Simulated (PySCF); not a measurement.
# C₂H₁₀BN₃: a tour of settings, part 2 of 2

PySCF 2.14.0. Atoms count from 0.

## Step 5: J couplings: PBE0/def2-SVPD

Job settings and geometry (Å):

```
{"job": {"kind": "j", "xc": "PBE0", "basis": "def2-SVPD", "scf": {"damp": 0.1}}, "charge": 0, "multiplicity": 1}
C      1.388840     1.072155    -0.087126
N      0.480392    -0.046669    -0.072809
C      1.175134    -1.305658    -0.159578
B     -0.929277     0.081738     0.080435
N     -1.795676    -1.032961    -0.095741
N     -1.517480     1.333852     0.410975
H      2.116567     0.954960    -0.898421
H      0.844089     1.996996    -0.254762
H      1.948504     1.155265     0.855543
H      1.955902    -1.364749     0.609401
H      0.486052    -2.130300    -0.003938
H      1.659250    -1.428024    -1.138430
H     -1.524267    -1.868286    -0.579147
H     -2.791784    -0.916196    -0.063720
H     -1.000262     2.096001     0.806390
H     -2.503586     1.410819     0.579519
```

With the program's defaults for keys left out, this is: PBE0/def2-SVPD indirect spin-spin coupling, non-relativistic, gas phase.

Standard output:

```text
damping 0.10 in the first 6 cycles
final grid: 120320 points
cycle   1  E = -270.8779455706  dE =  5.830e-01  |g| = 5.511e-01  |ddm| = 5.753e+00
cycle   2  E = -270.8749193077  dE =  3.026e-03  |g| = 5.807e-01  |ddm| = 1.259e+00
cycle   3  E = -270.8684282580  dE =  6.491e-03  |g| = 6.198e-01  |ddm| = 1.198e+00
cycle   4  E = -270.8502560603  dE =  1.817e-02  |g| = 6.725e-01  |ddm| = 1.278e+00
cycle   5  E = -270.8369007578  dE =  1.336e-02  |g| = 7.356e-01  |ddm| = 1.368e+00
cycle   6  E = -270.7339264828  dE =  1.030e-01  |g| = 9.806e-01  |ddm| = 1.730e+00
cycle   7  E = -270.5960907547  dE =  1.378e-01  |g| = 1.304e+00  |ddm| = 2.198e+00
cycle   8  E = -270.9520922870  dE = -3.560e-01  |g| = 5.507e-02  |ddm| = 1.156e+00
cycle   9  E = -270.9526078589  dE = -5.156e-04  |g| = 3.653e-02  |ddm| = 9.982e-02
cycle  10  E = -270.9528767126  dE = -2.689e-04  |g| = 6.253e-03  |ddm| = 4.268e-02
cycle  11  E = -270.9528861386  dE = -9.426e-06  |g| = 1.393e-03  |ddm| = 9.691e-03
cycle  12  E = -270.9528866077  dE = -4.691e-07  |g| = 1.458e-04  |ddm| = 2.251e-03
cycle  13  E = -270.9528866124  dE = -4.710e-09  |g| = 7.503e-05  |ddm| = 4.060e-04
cycle  14  E = -270.9528866138  dE = -1.382e-09  |g| = 1.301e-05  |ddm| = 1.372e-04
cycle  15  E = -270.9528866139  dE = -4.161e-11  |g| = 3.335e-06  |ddm| = 4.213e-05
converged SCF energy = -270.9528866139

Indirect spin-spin couplings (Hz)
  i      j    bonds     total        FC       PSO       DSO        SD
  0 C    1 N    1    -27.243   -26.813     0.110    -0.101    -0.439
  0 C    2 C    2      0.609     0.829    -0.200    -0.020         -
  0 C    3 B    2      3.216     3.321    -0.060    -0.023    -0.021
  0 C    4 N    3     -1.410    -1.416    -0.011     0.032    -0.015
  0 C    5 N    3     -2.832    -2.879     0.042    -0.006     0.010
  0 C    6 H    1    167.502   166.158     0.557     0.787         -
  0 C    7 H    1    166.831   165.471     0.545     0.815         -
  0 C    8 H    1    167.753   166.422     0.547     0.785         -
  0 C    9 H    3      3.342     3.356    -0.046     0.032         -
  0 C   10 H    3     11.963    12.153     0.349    -0.539         -
  0 C   11 H    3      1.210     1.258     0.025    -0.073         -
  0 C   12 H    4     -0.240    -0.136     0.220    -0.323         -
  0 C   13 H    4      0.748     0.875     0.267    -0.394         -
  0 C   14 H    4      0.153     0.075    -0.193     0.271         -
  0 C   15 H    4      0.844     0.956     0.312    -0.424         -
  1 N    2 C    1    -27.431   -27.011     0.117    -0.101    -0.436
  1 N    3 B    1    -72.888   -74.300     1.687    -0.164    -0.110
  1 N    4 N    2      2.688     2.735    -0.109     0.003     0.059
  1 N    5 N    2      2.692     2.737    -0.105     0.003     0.056
  1 N    6 H    2      1.818     1.994    -0.211     0.037    -0.001
  1 N    7 H    2      1.715     1.907    -0.200     0.023    -0.016
  1 N    8 H    2      1.118     1.259    -0.194     0.044     0.010
  1 N    9 H    2      1.749     1.908    -0.205     0.039     0.007
  1 N   10 H    2      1.733     1.931    -0.205     0.025    -0.018
  1 N   11 H    2      1.105     1.248    -0.190     0.042     0.005
  1 N   12 H    3     -0.859    -0.925     0.045    -0.014     0.035
  1 N   13 H    3     -3.779    -3.926    -0.059     0.203     0.003
  1 N   14 H    3     -0.815    -0.878     0.040    -0.014     0.036
  1 N   15 H    3     -3.790    -3.934    -0.063     0.204     0.003
  2 C    3 B    2      3.439     3.543    -0.059    -0.025    -0.020
  2 C    4 N    3     -2.751    -2.803     0.046    -0.005     0.011
  2 C    5 N    3     -1.435    -1.442    -0.012     0.032    -0.013
  2 C    6 H    3      4.050     4.050    -0.059     0.059         -
  2 C    7 H    3     11.366    11.556     0.344    -0.534         -
  2 C    8 H    3      0.613     0.674     0.043    -0.104         -
  2 C    9 H    1    166.321   164.986     0.550     0.785         -
  2 C   10 H    1    166.464   165.101     0.547     0.816         -
  2 C   11 H    1    169.451   168.127     0.541     0.782         -
  2 C   13 H    4      0.805     0.921     0.307    -0.423         -
  2 C   14 H    4     -0.245    -0.144     0.218    -0.319         -
  2 C   15 H    4      0.788     0.915     0.269    -0.395         -
  3 B    4 N    1    -66.612   -67.880     1.475    -0.126    -0.081
  3 B    5 N    1    -66.618   -67.894     1.485    -0.127    -0.083
  3 B    6 H    3      3.612     3.758     0.323    -0.468    -0.000
  3 B    7 H    3      3.249     3.367    -0.304     0.202    -0.016
  3 B    8 H    3      0.447     0.607     0.162    -0.307    -0.015
  3 B    9 H    3      2.340     2.474     0.281    -0.412    -0.003
  3 B   10 H    3      3.454     3.574    -0.315     0.210    -0.015
  3 B   11 H    3      1.164     1.327     0.221    -0.373    -0.012
  3 B   12 H    2     -1.268    -0.428    -0.132    -0.637    -0.072
  3 B   13 H    2     -1.093    -0.205    -0.202    -0.611    -0.075
  3 B   14 H    2     -1.245    -0.395    -0.138    -0.637    -0.074
  3 B   15 H    2     -1.027    -0.133    -0.200    -0.617    -0.076
  4 N    5 N    2      3.165     3.121    -0.029    -0.001     0.074
  4 N    6 H    4     -0.219    -0.256    -0.082     0.118     0.001
  4 N   10 H    4     -0.274    -0.233     0.057    -0.146     0.048
  4 N   11 H    4      0.162     0.117    -0.043     0.066     0.021
  4 N   12 H    1    -97.960   -94.628    -2.764    -0.308    -0.259
  4 N   13 H    1    -98.440   -95.024    -2.867    -0.299    -0.250
  4 N   14 H    3     -3.714    -3.799    -0.147     0.236    -0.004
  4 N   15 H    3     -1.477    -1.579     0.049     0.001     0.053
  5 N    6 H    4     -0.163    -0.202    -0.085     0.113     0.011
  5 N    7 H    4     -0.337    -0.299     0.056    -0.142     0.048
  5 N    8 H    4      0.236     0.199    -0.033     0.047     0.022
  5 N    9 H    4     -0.160    -0.193    -0.079     0.111     0.000
  5 N   11 H    4     -0.185    -0.222    -0.086     0.124    -0.001
  5 N   12 H    3     -3.734    -3.819    -0.146     0.236    -0.004
  5 N   13 H    3     -1.497    -1.600     0.050    -0.001     0.053
  5 N   14 H    1    -98.250   -94.930    -2.750    -0.310    -0.260
  5 N   15 H    1    -98.647   -95.236    -2.861    -0.300    -0.250
  6 H    7 H    2    -14.842   -14.338     1.756    -2.261         -
  6 H    8 H    2    -11.674   -11.196     1.802    -2.280         -
  6 H    9 H    4      0.827     0.839     0.042    -0.054         -
  6 H   10 H    4     -0.172     0.326     1.300    -1.797         -
  6 H   11 H    4      0.362    -0.003    -1.024     1.388         -
  6 H   12 H    5     -0.291    -0.066     0.651    -0.876         -
  6 H   13 H    5     -0.333     0.048     1.047    -1.428         -
  6 H   14 H    5     -0.318    -0.075     0.687    -0.931         -
  6 H   15 H    5     -0.438     0.013     1.264    -1.715         -
  7 H    8 H    2    -13.077   -12.558     1.807    -2.326         -
  7 H    9 H    4     -0.446     0.061     1.325    -1.833         -
  7 H   10 H    4      1.700     2.216     1.489    -2.006         -
  7 H   11 H    4     -0.343     0.075     1.092    -1.510         -
  7 H   12 H    5     -0.309     0.047     0.900    -1.256         -
  7 H   13 H    5     -0.270     0.055     0.819    -1.144         -
  7 H   14 H    5      0.513    -0.319    -2.388     3.220         -
  7 H   15 H    5     -0.204     0.121     1.079    -1.403         -
  8 H    9 H    4      0.417     0.121    -0.855     1.152         -
  8 H   10 H    4     -0.577    -0.137     1.152    -1.592         -
  8 H   11 H    4      0.481     0.793     0.861    -1.173         -
  8 H   12 H    5     -0.286     0.037     0.936    -1.259         -
  8 H   13 H    5     -0.484    -0.110     1.019    -1.393         -
  8 H   14 H    5      0.155     0.006    -0.434     0.583         -
  8 H   15 H    5     -0.457    -0.064     1.113    -1.506         -
  9 H   10 H    2    -14.535   -14.033     1.757    -2.258         -
  9 H   11 H    2    -11.350   -10.872     1.805    -2.284         -
  9 H   12 H    5     -0.286    -0.066     0.631    -0.851         -
  9 H   13 H    5     -0.433     0.005     1.223    -1.661         -
  9 H   14 H    5     -0.292    -0.081     0.607    -0.818         -
  9 H   15 H    5     -0.413    -0.043     1.016    -1.385         -
 10 H   11 H    2    -13.495   -12.971     1.807    -2.331         -
 10 H   12 H    5      0.561    -0.304    -2.508     3.373         -
 10 H   13 H    5     -0.248     0.075     1.086    -1.408         -
 10 H   14 H    5     -0.330     0.035     0.926    -1.291         -
 10 H   15 H    5     -0.271     0.058     0.831    -1.161         -
 11 H   13 H    5     -0.451    -0.044     1.145    -1.552         -
 11 H   14 H    5     -0.246     0.071     0.929    -1.246         -
 11 H   15 H    5     -0.415    -0.031     1.051    -1.435         -
 12 H   13 H    2     -7.699    -7.534     4.989    -5.154         -
 12 H   14 H    4      1.108     1.812     1.775    -2.480         -
 12 H   15 H    4     -0.293     0.333     1.554    -2.179         -
 13 H   14 H    4     -0.280     0.346     1.555    -2.181         -
 13 H   15 H    4      0.379    -0.083    -1.210     1.673         -
 14 H   15 H    2     -7.602    -7.429     4.990    -5.163         -
```

Run time: 40 s. Hardware: 1 thread of Arm Neoverse V2, shared host; peak memory 0.81 GiB.

The basis is not made for couplings: without tight functions at the nuclei these values are rough.

Couplings of 1 Hz or more over one to four bonds, nine at most for each number, with means over like pairs (isotopes 11B, 13C, 1H, 15N):

```csv
pair,bonds,J (Hz),Fermi contact (Hz)
C0–H6,1,167.4,166.0
N4–H12,1,-98.3,-95.0
N1–B3,1,-72.9,-74.3
B3–N4,1,-66.6,-67.9
C0–N1,1,-27.3,-26.9
H6–H7,2,-13.2,-12.7
H12–H13,2,-7.7,-7.5
C0–B3,2,3.3,3.4
N4–N5,2,3.2,3.1
N1–N4,2,2.7,2.7
N1–H6,2,1.5,1.7
B3–H12,2,-1.2,-0.3
C0–H9,3,5.4,5.5
N4–H14,3,-2.6,-2.7
B3–H6,3,2.4,2.5
N1–H12,3,-2.3,-2.4
C0–N4,3,-2.1,-2.1
```

Means hide unlike values in this fixed geometry: C0–H9 from 0.6 to 12.0 Hz. They hold only if the pairs exchange fast.

The spin-dipole term was solved for some atoms only; pairs without it lack that part.

Quadrupole couplings from the field gradients of the same density:

| atom | isotope | eQq/h (MHz) | η |
| --- | --- | --- | --- |
| N1 | 14N | -4.690 | 0.45 |
| N4 | 14N | -4.042 | 0.42 |
| N5 | 14N | -4.023 | 0.42 |
| B3 | 11B | 2.464 | 0.04 |

## Step 6: NMR shieldings: wB97X-D/6-31G in tetrahydrofuran

The job, as its differences from that of step 5:

```diff
@@ -1,2 +1,2 @@
-{"job": {"kind": "j", "xc": "PBE0", "basis": "def2-SVPD", "scf": {"damp": 0.1}}, "charge": 0, "multiplicity": 1}
+{"job": {"kind": "nmr", "xc": "wB97X-D", "basis": "6-31G", "solvent": "tetrahydrofuran", "pop": false}, "charge": 0, "multiplicity": 1}
 C      1.388840     1.072155    -0.087126
```

Level: GIAO wB97X-D/6-31G NMR shielding, non-relativistic, IEF-PCM tetrahydrofuran.

Standard output:

```text
coarse grid: 12648 points
cycle   1  E = -271.2807466481  dE =  8.896e-01  |g| = 5.103e-01  |ddm| = 3.517e+00
cycle   2  E = -271.3056339391  dE = -2.489e-02  |g| = 4.268e-01  |ddm| = 7.104e-01
cycle   3  E = -271.3438158050  dE = -3.818e-02  |g| = 2.821e-02  |ddm| = 3.099e-01
cycle   4  E = -271.3440763760  dE = -2.606e-04  |g| = 8.325e-03  |ddm| = 5.222e-02
cycle   5  E = -271.3440954446  dE = -1.907e-05  |g| = 1.759e-03  |ddm| = 1.023e-02
cycle   6  E = -271.3440963074  dE = -8.629e-07  |g| = 7.005e-04  |ddm| = 3.121e-03
final grid: 120320 points
cycle   7  E = -271.2928465381  dE = -1.040e-04  |g| = 1.019e-02  |ddm| = 3.477e-02
cycle   8  E = -271.2928543979  dE = -7.860e-06  |g| = 8.805e-03  |ddm| = 1.312e-02
cycle   9  E = -271.2928706933  dE = -1.630e-05  |g| = 4.903e-04  |ddm| = 5.892e-03
cycle  10  E = -271.2928707627  dE = -6.942e-08  |g| = 2.748e-04  |ddm| = 8.777e-04
cycle  11  E = -271.2928707841  dE = -2.140e-08  |g| = 2.645e-05  |ddm| = 3.088e-04
cycle  12  E = -271.2928707845  dE = -3.317e-10  |g| = 1.285e-05  |ddm| = 6.949e-05
converged SCF energy = -271.2928707845

GIAO shielding tensors (ppm)
atom      isotropic    diamagn.    paramagn.     s11        s22        s33       span
  0 C      165.321     244.316     -78.995    146.382    149.750    199.831     53.449
  1 N      234.612     323.000     -88.388    199.832    237.472    266.531     66.700
  2 C      165.153     244.214     -79.061    145.919    150.220    199.319     53.400
  3 B      100.239     194.082     -93.843     86.869     91.857    121.992     35.123
  4 N      234.747     322.243     -87.496    212.260    230.894    261.086     48.826
  5 N      234.119     322.378     -88.259    212.361    230.462    259.533     47.173
  6 H       30.645      30.214       0.431     26.191     28.337     37.408     11.218
  7 H       30.176      30.905      -0.729     24.526     30.498     35.505     10.980
  8 H       30.439      30.079       0.360     26.064     27.943     37.310     11.245
  9 H       30.539      30.056       0.483     26.089     28.046     37.482     11.393
 10 H       30.189      30.974      -0.784     24.361     30.763     35.444     11.083
 11 H       30.518      30.143       0.375     26.165     28.063     37.326     11.161
 12 H       31.918      32.186      -0.268     24.104     30.421     41.230     17.126
 13 H       31.896      31.470       0.426     24.665     28.932     42.092     17.427
 14 H       31.896      32.227      -0.331     24.099     30.416     41.173     17.074
 15 H       31.894      31.499       0.395     24.669     28.866     42.148     17.479
```

It took 6.8 s on 1 thread of Arm Neoverse V2, shared host; peak memory 0.53 GiB.

In short: σ C0 165.2, N4 234.4, N1 234.6, B3 100.2, H6 30.42, H12 31.90 ppm (means over like atoms).

## Step 7: Side by side: NMR shifts

Isotropic shieldings (ppm), means over like atoms, with basis size and wall time:

| run | C0 | H6 | H12 | N1 | N4 | B3 | functions | time |
| --- | --- | --- | --- | --- | --- | --- | --- | --- |
| PBE0/6-311G** | 151.5 | 29.39 | 31.04 | 223.3 | 230.6 | 84.7 | 168 | 19 s |
| PBE0/pcSseg-1 | 147.6 | 29.05 | 30.50 | 222.1 | 224.5 | 80.3 | 152 | 13 s |
| wB97X-D/6-31G in tetrahydrofuran | 165.2 | 30.42 | 31.90 | 234.6 | 234.4 | 100.2 | 74 | 6.8 s |

## Step 8: Summary of results

This closing draws on all 2 parts.

| quantity | value |
| --- | --- |
| ¹³C shifts against TMS (PBE0/6-311G**, means over atoms taken as alike) | 38.9 ppm |
| ¹H shifts against TMS (PBE0/6-311G**, means over atoms taken as alike) | 2.69, 1.04 ppm |
| ¹⁵N shifts against NH3 (PBE0/6-311G**, means over atoms taken as alike) | 51.3, 43.9 ppm |
| ¹¹B shifts against BF3·OEt2 (PBE0/6-311G**) | 20.8 ppm |
| potential on the surface of density 0.002 e/bohr³, 1st and 99th percentile | -1.40 V and 1.48 V |
| largest coupling of the table (PBE0/def2-SVPD) | ¹J(C,H) C0–H6, 167.4 Hz (mean over like pairs) |
| range of the shielding of B3 | 80.3 to 100.2 ppm |
| property runs in this session | 5, of which 0 failed and 1 gave unsound results |

In words: Single values in the summary come from the first sound run of each kind (PBE0/6-311G**; PBE0/def2-SVPD), which need not be the best level. At PBE0/6-311G**: The widest tensor belongs to N1: span 76 ppm, with a paramagnetic part of -94 ppm. Of the pairs tabulated at PBE0/def2-SVPD, C0–H6 (mean over like pairs) couples most strongly (167.4 Hz; Fermi contact 166.0 Hz). Couplings across rotatable bonds belong to this one conformer; where others are populated, the observed values are averages. In ppm, B3 moves most: its shielding spreads over 19.9 ppm, from 80.3 (PBE0/pcSseg-1) to 100.2 (wB97X-D/6-31G in tetrahydrofuran). Couplings from bases without tight functions are rough.
